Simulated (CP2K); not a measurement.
# CH4MoO4 (SMILES C[O][Mo](=[O])(=[O])[OH]): IPEA1-xTB

Aim: the energy change on altering one bond length of CH4MoO4 at IPEA1-xTB, from 2 runs. 

Program for the calculation: CP2K 2026.2.

3 further runs of the same task are left out: 1 that didn't finish, 2 set aside as unsound or not needed.

## Step 1: The molecule

The species is CH4MoO4 (10 atoms), meant as a singlet with charge 0. SMILES: `C[O][Mo](=[O])(=[O])[OH]`. Geometry: a rough force-field guess. This is one conformer, not always the lowest.

Bond lengths: C1–O2 1.383 Å, O2–Mo3 2.059 Å, Mo3–O4 1.757 Å, Mo3–O5 1.788 Å, Mo3–O6 2.062 Å, C1–H7 1.063 Å, C1–H8 1.106 Å, C1–H9 1.189 Å, O6–H10 1.009 Å. Some angles: C1–O2–Mo3 106.9°, O2–Mo3–O4 109.3°, O2–Mo3–O5 109.7°, O2–Mo3–O6 108.0°, O4–Mo3–O5 112.9°, O4–Mo3–O6 107.9°, O5–Mo3–O6 108.8°, O2–C1–H7 112.3°, O2–C1–H8 107.1°, O2–C1–H9 106.8°.

## Step 2: Energy and gradient at IPEA1-xTB

Input file molecule.xyz:

```xyz
10

C     -0.248600    -1.418000     0.975000
O      0.774300    -0.629700     0.480900
Mo    -0.093900     0.783500    -0.739600
O     -0.840900    -0.016300    -2.114300
O     -1.248600     1.768200     0.205300
O      1.399400     2.012300    -1.454700
H      0.109000    -2.189300     1.612800
H     -0.820700    -1.790500     0.104800
H     -0.964100    -0.701400     1.598200
H      2.017200     2.130000    -0.665400
```

Input file mol.inp:

```
&GLOBAL
 PROJECT mol
 RUN_TYPE ENERGY_FORCE
 PRINT_LEVEL MEDIUM
&END GLOBAL

&FORCE_EVAL
 METHOD Quickstep
 &DFT
  # Quickstep
  &QS
   METHOD XTB
   EPS_DEFAULT 1.0E-10
   &XTB
    GFN_TYPE TBLITE
    &TBLITE
     METHOD IPEA1
    &END TBLITE
    CHECK_ATOMIC_CHARGES F
   &END XTB
  &END QS
  &POISSON
   PERIODIC NONE
   POISSON_SOLVER ANALYTIC
  &END POISSON
  &SCF
   SCF_GUESS ATOMIC
   EPS_SCF 1.0E-06
   MAX_SCF 150
   ADDED_MOS 4
   &DIAGONALIZATION
    ALGORITHM STANDARD
   &END DIAGONALIZATION
   &MIXING
    METHOD DIRECT_P_MIXING
    ALPHA 0.4
   &END MIXING
   &SMEAR ON
    METHOD FERMI_DIRAC
    ELECTRONIC_TEMPERATURE [K] 300
   &END SMEAR
  &END SCF
  &PRINT
   &MOMENTS
    PERIODIC F
    REFERENCE COM
    MAX_MOMENT 1
   &END MOMENTS
   &MO ON
    ENERGIES T
    OCCUPATION_NUMBERS T
    NDIGITS 6
    &EACH
     QS_SCF 0
    &END EACH
    ADD_LAST NUMERIC
   &END MO
   &HIRSHFELD OFF
   &END HIRSHFELD
  &END PRINT
 &END DFT
 # atoms, cell and kinds
 &SUBSYS
  &CELL
   ABC 13.3 14.3 13.7
   PERIODIC NONE
  &END CELL
  &TOPOLOGY
   COORD_FILE_NAME molecule.xyz
   COORD_FILE_FORMAT XYZ
   &CENTER_COORDINATES
   &END CENTER_COORDINATES
  &END TOPOLOGY
 &END SUBSYS
 &PRINT
  &FORCES ON
  &END FORCES
 &END PRINT
&END FORCE_EVAL
```

Run with:

```
$ OMP_NUM_THREADS=1 cp2k.psmp -i mol.inp > mol.out 2>&1
```

Log:

```text
CP2K| version string:                                       CP2K version 2026.2
[...]
 GLOBAL| Method name                                                        CP2K
[...]
 GLOBAL| Run type                                                   ENERGY_FORCE
[...]
                             - Atoms:                                         10
[...]
                             - Spherical basis functions:                     42
[...]
 Number of electrons:                                                         38
[...]
  *** SCF run converged in    20 steps ***
[...]
  Fermi energy:                                                -0.27948513603360
[...]
 TB_DIPOLE| Moment [Debye]          1.36664769      -0.52746261       1.18354840
 TB_DIPOLE| Derivative [a.u.]       0.00000000       0.00000000       0.00000000
[...]
 ENERGY| Total FORCE_EVAL ( QS ) energy [hartree]            -25.810186629382741
 FORCES| Atomic forces [hartree/bohr]
 FORCES|   Atom     x               y               z               |f|
 FORCES|      1 -4.99122838E-02  5.37602075E-02  6.76477556E-03   7.36692485E-02
 FORCES|      2 -1.13313453E-02  5.07014007E-02 -4.09125716E-02   6.61276791E-02
 FORCES|      3 -6.33923809E-03  2.41357092E-02 -1.38092247E-02   2.85203977E-02
 FORCES|      4  2.90111201E-02  3.28513900E-02  5.85105164E-02   7.31049892E-02
 FORCES|      5  5.51470001E-02 -5.03133704E-02 -4.24954996E-02   8.58981626E-02
 FORCES|      6 -2.39987157E-02 -4.19450971E-02  5.69979808E-02   7.47268315E-02
 FORCES|      7  7.21601024E-03 -2.04972092E-02  1.29052470E-02   2.52735393E-02
 FORCES|      8 -4.36104904E-03 -1.24040019E-02  1.38036261E-02   1.90635281E-02
 FORCES|      9  2.35521963E-02 -4.08802189E-02 -2.00272642E-02   5.12541663E-02
 FORCES|     10 -1.89836948E-02  4.59119015E-03 -3.17375857E-02   3.72657221E-02
 FORCES| Sum     1.73472348E-17  9.97465999E-17  3.19189120E-16
 FORCES| Total atomic force                                       3.34861172E-16
[...]
```

It took 0.99 s on 1 thread of Intel Xeon 6975P-C (Granite Rapids), shared host; peak memory 0.19 GiB.

## Step 3: The distorted shape

Input file molecule.xyz:

```xyz
10

C      0.444227    -2.008826     0.408054
O      1.467127    -1.220526    -0.086046
Mo     0.598927     0.192674    -1.306546
O     -0.148073    -0.607126    -2.681246
O     -1.248600     1.768200     0.205300
O      2.092227     1.421474    -2.021646
H      0.801827    -2.780126     1.045854
H     -0.127873    -2.381326    -0.462146
H     -0.271273    -1.292226     1.031254
H      2.710027     1.539174    -1.232346
```

Input file molecule.inp:

```
&GLOBAL
    PROJECT molecule
    RUN_TYPE ENERGY_FORCE
    PRINT_LEVEL MEDIUM
&END GLOBAL

&FORCE_EVAL
    METHOD QUICKSTEP
    &DFT
        CHARGE 0
        MULTIPLICITY 1
        &QS
            METHOD XTB
            EPS_DEFAULT 1.0E-10
            &XTB
                GFN_TYPE TBLITE
                &TBLITE
                    METHOD IPEA1
                &END TBLITE
                CHECK_ATOMIC_CHARGES F
            &END XTB
        &END QS
        # no periodic images
        &POISSON
            PERIODIC NONE
            POISSON_SOLVER ANALYTIC
        &END POISSON
        # self-consistent field
        &SCF
            SCF_GUESS ATOMIC
            EPS_SCF 1.0E-06
            MAX_SCF 150
            ADDED_MOS 4
            &DIAGONALIZATION
                ALGORITHM STANDARD
            &END DIAGONALIZATION
            &MIXING
                METHOD DIRECT_P_MIXING
                ALPHA 0.4
            &END MIXING
            &SMEAR ON
                METHOD FERMI_DIRAC
                ELECTRONIC_TEMPERATURE [K] 300
            &END SMEAR
        &END SCF
        &PRINT
            &MOMENTS
                PERIODIC F
                REFERENCE COM
                MAX_MOMENT 1
            &END MOMENTS
            &MO ON
                ENERGIES T
                OCCUPATION_NUMBERS T
                NDIGITS 6
                &EACH
                    QS_SCF 0
                &END EACH
                ADD_LAST NUMERIC
            &END MO
            &HIRSHFELD OFF
            &END HIRSHFELD
        &END PRINT
    &END DFT
    &SUBSYS
        &CELL
            ABC [angstrom] 14 14.5 13.7
            PERIODIC NONE
        &END CELL
        &TOPOLOGY
            COORD_FILE_NAME molecule.xyz
            COORD_FILE_FORMAT XYZ
            &CENTER_COORDINATES
            &END CENTER_COORDINATES
        &END TOPOLOGY
    &END SUBSYS
    &PRINT
        &FORCES ON
        &END FORCES
    &END PRINT
&END FORCE_EVAL
```

Run with:

```
$ OMP_NUM_THREADS=1 cp2k.psmp molecule.inp > molecule.out
```

Log:

```text
CP2K| version string:                                       CP2K version 2026.2
[...]
 GLOBAL| Method name                                                        CP2K
[...]
 GLOBAL| Run type                                                   ENERGY_FORCE
[...]
                             - Atoms:                                         10
[...]
                             - Spherical basis functions:                     42
[...]
 Number of electrons:                                                         38
[...]
  *** SCF run converged in    28 steps ***
[...]
  Fermi energy:                                                -0.31587845769100
[...]
 TB_DIPOLE| Moment [Debye]          3.58808466      -2.71274032      -0.56044853
 TB_DIPOLE| Derivative [a.u.]       0.00000000       0.00000000       0.00000000
[...]
 ENERGY| Total FORCE_EVAL ( QS ) energy [hartree]            -25.534980135916673
 FORCES| Atomic forces [hartree/bohr]
 FORCES|   Atom     x               y               z               |f|
 FORCES|      1 -5.26087929E-02  5.39691995E-02  7.09070419E-03   7.57009753E-02
 FORCES|      2 -1.15675798E-02  5.56147880E-02 -4.25964247E-02   7.10018939E-02
 FORCES|      3 -1.08577016E-02  2.83397502E-02 -5.67262074E-03   3.08740951E-02
 FORCES|      4  2.87470602E-02  3.87490688E-02  6.59343586E-02   8.17020406E-02
 FORCES|      5  7.14701792E-02 -6.28400792E-02 -5.86340957E-02   1.11780227E-01
 FORCES|      6 -3.44011482E-02 -4.46510107E-02  6.09360645E-02   8.30081665E-02
 FORCES|      7  7.01947486E-03 -1.93642697E-02  1.22856141E-02   2.39829999E-02
 FORCES|      8 -3.40211537E-03 -1.25531769E-02  1.25010088E-02   1.80397301E-02
 FORCES|      9  2.39358846E-02 -4.03266318E-02 -2.04942029E-02   5.11778874E-02
 FORCES|     10 -1.83352611E-02  3.06236191E-03 -3.13504063E-02   3.64473296E-02
 FORCES| Sum     1.31838984E-16 -4.38017678E-17  0.00000000E+00
 FORCES| Total atomic force                                       1.38924845E-16
[...]
```

It took 1 s on 1 thread of Intel Xeon 6975P-C (Granite Rapids), shared host; peak memory 0.19 GiB.

## Step 4: Results

At IPEA1-xTB:

| quantity | value |
| --- | --- |
| first shape: total energy | -25.81019 Eh |
| first shape: dipole moment (from atomic charges alone) | 1.88 D |
| first shape: HOMO energy | -11.15 eV |
| first shape: LUMO energy | -6.73 eV |
| first shape: HOMO–LUMO gap | 4.42 eV |
| first shape: largest force on an atom | 4.417 eV/Å |
| distorted shape: total energy | -25.53498 Eh |
| distorted shape: dipole moment (from atomic charges alone) | 4.53 D |
| distorted shape: HOMO energy | -9.17 eV |
| distorted shape: LUMO energy | -8.02 eV |
| distorted shape: HOMO–LUMO gap | 1.15 eV |
| distorted shape: largest force on an atom | 5.748 eV/Å |
| energy change with the Mo3–O5 bond stretched from 1.788 to 2.860 Å | 7.489 eV |

**Reading.** With the Mo3–O5 bond stretched from 1.788 to 2.860 Å the energy rises by 7.49 eV (723 kJ/mol). The first shape isn't relaxed at this level, so the change isn't measured from a minimum. A restricted reference can't describe the breaking bond well at this length. The largest force (first shape) is 4.42 eV/Å: the shape isn't a stationary point for this species at this level. The dipole (first shape) comes from point charges on the atoms alone, without atomic dipoles, so it is partial. The dipole (distorted shape) comes from point charges on the atoms alone, without atomic dipoles, so it is partial.
